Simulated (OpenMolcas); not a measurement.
# BF3 (boron trifluoride), step by step, part 2 of 3

OpenMolcas 26.06. Earlier steps stand in the parts before.

### 5 An energy scan at SC-NEVPT2(2,2)/ANO-R1 (sfX2C, pt2 variant SC-NEVPT2) (run 4)

Contents of step4.input:

```
>>> EXPORT MOLCAS_PRINT=2
>>> COPY $CurrDir/step2.RasOrb $Project.RasOrb
>>> ForEach K in (1, 2, 3, 4, 5, 6, 7, 8, 9)

&GATEWAY
 COORD=$CurrDir/point$K.xyz
 BASIS=ANO-R1
 GROUP=NoSym

&SEWARD

&RASSCF
 FILEORB=$Project.RasOrb
 SPIN=1
 NACTEL=2 0 0
 INACTIVE=15
 RAS2=2
 ORBLISTING=Nothing
 ORBAPPEAR=Compact

&CASPT2
 SC-NEVPT2
 FROZEN=4
>>> EndDo
```

Run with:

```sh
$ export MOLCAS_MEM=1860
$ pymolcas step4.input > step4.log
```

What it wrote:

```text
--- Start Module: gateway ---

                                              &GATEWAY

                       available to each process: 1.9 GB of memory, 1 thread

++    Symmetry information:
      ---------------------

                    Character Table for C1

                             E
                    a        1  x, y, xy, Rz, z, xz, Ry, yz, Rx, I
--

++    Basis set information:
      ----------------------

      Basis set label: F.ANO-R...3S2P1D.

      Electronic valence basis set:
      ------------------
      Associated Effective Charge   9.000000 au
      Associated Actual Charge      9.000000 au
      Nuclear Model: Finite nucleus - Gaussian distribution
        Gaussian exponent, Xi/bohr**(-2):  5.35469E+08

      Shell  nPrim  nBasis  Cartesian Spherical Contaminant
         s      13       3        X
         p       8       2        X
         d       4       1                 X

      Basis set label: B.ANO-R...3S2P1D.

      Electronic valence basis set:
      ------------------
      Associated Effective Charge   5.000000 au
      Associated Actual Charge      5.000000 au
      Nuclear Model: Finite nucleus - Gaussian distribution
        Gaussian exponent, Xi/bohr**(-2):  7.11787E+08

      Shell  nPrim  nBasis  Cartesian Spherical Contaminant
         s      12       3        X
         p       7       2        X
         d       3       1                 X

      Basis set label: F.ANO-R...3S2P1D.

      Electronic valence basis set:
      ------------------
      Associated Effective Charge   9.000000 au
      Associated Actual Charge      9.000000 au
      Nuclear Model: Finite nucleus - Gaussian distribution
        Gaussian exponent, Xi/bohr**(-2):  5.35469E+08

      Shell  nPrim  nBasis  Cartesian Spherical Contaminant
         s      13       3        X
         p       8       2        X
         d       4       1                 X
--

++    Molecular structure info:
      -------------------------

                    ************************************************
                    **** Cartesian Coordinates / bohr, angstrom ****
                    ************************************************

     Center  Label                x              y              z                     x              y              z
        1      F1               0.924970       0.358407       1.997115              0.489473       0.189661       1.056828
        2      B2               0.000038       0.000000       0.000019              0.000020       0.000000       0.000010
        3      F3              -0.501099      -2.312099      -0.736275             -0.265170      -1.223510      -0.389620
        4      F4              -0.526723       1.913858      -1.482793             -0.278730       1.012770      -0.784660

                    ***************************************
                    *    InterNuclear Distances / bohr    *
                    ***************************************

               1 F1            2 B2            3 F3            4 F4
    1 F1       0.000000
    2 B2       2.229877        0.000000
    3 F3       4.078811        2.477714        0.000000
    4 F4       4.078799        2.477712        4.291463        0.000000

                    *******************************************
                    *    InterNuclear Distances / angstrom    *
                    *******************************************

               1 F1            2 B2            3 F3            4 F4
    1 F1       0.000000
    2 B2       1.180000        0.000000
    3 F3       2.158414        1.311150        0.000000
    4 F4       2.158407        1.311149        2.270944        0.000000

                    **************************************
                    *    Valence Bond Angles / degree    *
                    **************************************
                          Atom centers                 Phi
                      1 F1       2 B2       3 F3       120.00
                      1 F1       2 B2       4 F4       120.00
                      3 F3       2 B2       4 F4       120.00
--

            Nuclear Potential Energy            115.09650140 au

--- Stop Module: gateway /rc=_RC_ALL_IS_WELL_ ---

--- Start Module: seward ---

                                              &SEWARD

                       available to each process: 1.9 GB of memory, 1 thread

               SEWARD will generate:
                  Multipole Moment integrals up to order  2
                  Kinetic Energy integrals
                  Nuclear Attraction integrals (finite nuclei - Gaussian type)
                  One-Electron Hamiltonian integrals
                  Velocity integrals
                  Relativistic X2C integrals
                  Orbital angular momentum around ( -0.0287  -0.0111  -0.0620 )
                  Velocity quadrupole around ( -0.0287  -0.0111  -0.0620 )
                  Atomic mean-field integrals
                  Two-Electron Repulsion integrals

                   Integrals are discarded if absolute value <: 1.00E-14
                   Integral cutoff threshold is set to       <: 1.00E-16

            Nuclear Potential Energy            115.09650140 au

      Basis set specifications :
      Symmetry species         a
      Basis functions           56

--- Stop Module: seward /rc=_RC_ALL_IS_WELL_ ---
--- Module seward spent 4 seconds ---

--- Start Module: rasscf ---

                                              &RASSCF

                       available to each process: 1.9 GB of memory, 1 thread

      Header of the ONEINT file:
      --------------------------

      OrdInt status: non-squared

[... 78 lines left out ...]
                                         RASSCF iterations: Energy and convergence statistics
[... 22 lines left out ...]
      conf/sym  11     Coeff  Weight
[... 24 lines left out ...]
      Final state energy(ies):
[... 85 lines left out ...]
      Spin density orbitals for root   1 are written to the SPDORB.1 file
[... 93 lines left out ...]
      Reference energy:        -323.5612767842
[... 16 lines left out ...]
      Total energy:            -324.1930886441
[... 261 lines left out ...]
      Convergence after 10 iterations
[... 16 lines left out ...]
      Natural orbitals and occupation numbers for root  1
[... 23 lines left out ...]
::    RASSCF root number  1 Total energy:   -323.58836008
[... 93 lines left out ...]
 ###    WARNING: User changed nr of frozen orbitals.                         ###
[... 84 lines left out ...]
      Total energy:            -324.2218758067
[... 15 lines left out ...]
      Reference weight:           0.88188
[... 267 lines left out ...]
      Note: transformation to natural orbitals
[... 12 lines left out ...]
      *                                                    Final results                                                     *
[... 20 lines left out ...]
      Von Neumann Entropy (Root   1) =  0.07448
[... 138 lines left out ...]
      Imaginary shift                            0.00
[... 40 lines left out ...]
      Reference weight:           0.87971
[... 27 lines left out ...]
::    SC-NEVPT2 Root  1     Total energy:   -324.21285689
[... 254 lines left out ...]
      printout of CI-coefficients larger than  0.05 for root  1
[... 12 lines left out ...]
++    Final optimization conditions:
[... 46 lines left out ...]
      Dipole Moment (debye):
[... 126 lines left out ...]
 Compute H0 matrices for state    1
[... 29 lines left out ...]
  FINAL SC-NEVPT2 RESULT:
[... 185 lines left out ...]
      Nuclear repulsion energy =   98.37005131
[... 90 lines left out ...]
      energy=    -323.478827
[... 15 lines left out ...]
      RASSCF energy for state  1                   -323.47882734
[... 93 lines left out ...]
      Natural orbitals for root   1 are written to the RASORB.1 file
[... 92 lines left out ...]
  FINAL PC-NEVPT2 RESULT:
[... 15 lines left out ...]
      Reference energy:        -323.4788273414
[... 252 lines left out ...]
                                         RASSCF iterations: Energy and convergence statistics
[... 22 lines left out ...]
      conf/sym  11     Coeff  Weight
[... 24 lines left out ...]
      Final state energy(ies):
[... 84 lines left out ...]
      Spin density orbitals for root   1 are written to the SPDORB.1 file
[... 93 lines left out ...]
      Reference energy:        -323.4201470004
[... 16 lines left out ...]
      Total energy:            -324.0263412296
[... 259 lines left out ...]
      Convergence after 13 iterations
[... 16 lines left out ...]
      Natural orbitals and occupation numbers for root  1
[... 23 lines left out ...]
::    RASSCF root number  1 Total energy:   -323.38240217
[... 93 lines left out ...]
 ###    WARNING: User changed nr of frozen orbitals.                         ###
[... 84 lines left out ...]
      Total energy:            -323.9738138982
[... 15 lines left out ...]
      Reference weight:           0.88563
[... 265 lines left out ...]
      Note: transformation to natural orbitals
[... 12 lines left out ...]
      *                                                    Final results                                                     *
[... 20 lines left out ...]
      Von Neumann Entropy (Root   1) =  0.94816
[... 138 lines left out ...]
      Imaginary shift                            0.00
[... 40 lines left out ...]
      Reference weight:           0.88797
[... 27 lines left out ...]
::    SC-NEVPT2 Root  1     Total energy:   -323.94921541
[... 256 lines left out ...]
      printout of CI-coefficients larger than  0.05 for root  1
[... 12 lines left out ...]
++    Final optimization conditions:
[... 46 lines left out ...]
      Dipole Moment (debye):
[... 11 lines left out ...]
      LoProp population analysis for root number:  1
      -----------------------------------------------

++    LoProp analysis:
      ----------------

++    Static properties:
      ------------------

      LoProp Charges per center

                   F1       B2       F3       F4
      Nuclear      9.0000   5.0000   9.0000   9.0000
      Electronic  -9.0010  -4.5019  -9.2486  -9.2486

      Total       -0.0010   0.4981  -0.2486  -0.2486
--

      Natural Bond Order analysis for root number:  1

++    Natural Bond Order analysis
      ---------------------------
      Based on LoProp computed density
      -------------------------------------------------------------------------------------
      Atom A       Atom B       Bond Order
      -------------------------------------------------------------------------------------
      NBO located      1.000 non-bonded electrons on atom F1
      NBO located      1.001 non-bonded electrons on atom F1
      NBO located      0.992 non-bonded electrons on atom B2
      NBO located      1.000 non-bonded electrons on atom F3
      NBO located      0.985 non-bonded electrons on atom F3
      NBO located      1.000 non-bonded electrons on atom F4
      NBO located      0.994 non-bonded electrons on atom F4
      The remaining    9.979 electrons are to be considered as diffuse
--

--

      Average orbitals are written to the RASORB file
      Natural orbitals for root   1 are written to the RASORB.1 file
      Spin density orbitals for root   1 are written to the SPDORB.1 file

--- Stop Module: rasscf /rc=_RC_ALL_IS_WELL_ ---
--- Module rasscf spent 2 seconds ---

--- Start Module: caspt2 ---

                                              &CASPT2

                       available to each process: 1.9 GB of memory, 1 thread

 ###############################################################################
 ###    WARNING: User changed nr of frozen orbitals.                         ###
 ###############################################################################

++    Wave function specifications:
      -----------------------------

      Number of closed shell electrons          22
      Number of electrons in active shells       2
      Max number of holes in RAS1 space          0
      Max number of electrons in RAS3 space      0
      Number of inactive orbitals               11
      Number of active orbitals                  2
      Number of secondary orbitals              39
      Spin quantum number                      0.0
      State symmetry                             1
      Number of CSFs                             3
      Number of CASSCF root(s) available         1
      NEVPT2 state passed to geometry opt.       1
      A file JOBMIX will be created
      This is a CASSCF or RASSCF reference function
--

++    Orbital specifications:
      -----------------------

      Symmetry species                           1
                                                 a
      Frozen orbitals                            4
      Inactive orbitals                         11
      Active orbitals                            2
      Secondary orbitals                        39
      Deleted orbitals                           0
      Number of basis functions                 56
--

++    NEVPT2 specifications:
      ----------------------

      Type of calculation                        SS-NEVPT2
      Internal contraction for energies          partially and strongly contracted
                                                 (PC-NEVPT2 and SC-NEVPT2)
      Denominator threshold for SC-NEVPT2        1.00E-09
      Fock operator                              state-specific
      0th-order Hamiltonian                      DYALL
      IPEA shift                                 0.00
      Real shift                                 0.00
      Imaginary shift                            0.00
      The input orbitals will be transformed to quasi-canonical
--

--------------------------------------------------------------------------------
 Estimated memory requirements:
  POLY3 :                   250070
  RHS:                      306888
  SIGMA :                   352960
  PRPCTL:                        0
 Available workspace:    232488862

++ NEVPT2 computation for group   1

********************************************************************************
 Multi-State initialization phase begins for group   1
--------------------------------------------------------------------------------
********************************************************************************
 Compute H0 matrices for state    1
--------------------------------------------------------------------------------
--------------------------------------------------------------------------------
 H0 matrices have been computed.

********************************************************************************
  NEVPT2 EQUATION SOLUTION
--------------------------------------------------------------------------------

  Total nr of NEVPT2 parameters:
   Before reduction:      142301
   After  reduction:      137797

 Variance of |WF0>:       3.1657358375
-----------------------------------------------------------------------------------------------------------------------------

  FINAL PC-NEVPT2 RESULT:

      Reference energy:        -323.3620525711
      E2 (Non-variational):      -0.5807890280
      E2 (Variational):          -0.5807890280
      Total energy:            -323.9428415991
      Residual norm:              0.0000000000
      Reference weight:           0.88861

      Contributions to the PC-NEVPT2 correlation energy
      Active & Virtual Only:         -0.0000223299
      One Inactive Excited:          -0.0618075732
      Two Inactive Excited:          -0.5189591249

  FINAL SC-NEVPT2 RESULT:

      Reference energy:        -323.3620525711
      E2 (Non-variational):      -0.5807771675
      E2 (Variational):          -0.5807771675
      Total energy:            -323.9428297386
      Residual norm:              0.0000000000
      Reference weight:           0.88862

      Contributions to the SC-NEVPT2 correlation energy
      Active & Virtual only:         -0.0000223324
      One Inactive Excited:          -0.0617959932
      Two Inactive Excited:          -0.5189588420

   (Skip denominator check etc. with SC-NEVPT2 wavefunction)

   (Skipping property calculation,
    use PROP keyword to activate)
--

  Total SC-NEVPT2 energies:
::    SC-NEVPT2 Root  1     Total energy:   -323.94282974

  A NEW JOBIPH FILE NAMED 'JOBMIX' IS PREPARED.
********************************************************************************
--- Stop Module: caspt2 /rc=_RC_ALL_IS_WELL_ ---

>>> END FOREACH

.##################.
.# Happy landing! #.
.##################.

    Timing: Wall=74.46 User=61.71 System=11.68
```

Wall time 75 s (1 thread of AMD EPYC 7R43 (Zen 3), shared host); peak memory 0.4 GiB.

The scan, from its lowest point:

```
B2–F1 (Å)  energy (kJ/mol)
    1.180             75.3
    1.311              0.0
    1.442             23.4
    1.639            136.1
    1.901            319.1
    2.229            513.1
    2.622            651.4
    3.147            715.6
    3.933            732.4
```

(Part 2 of 3 ends here.)
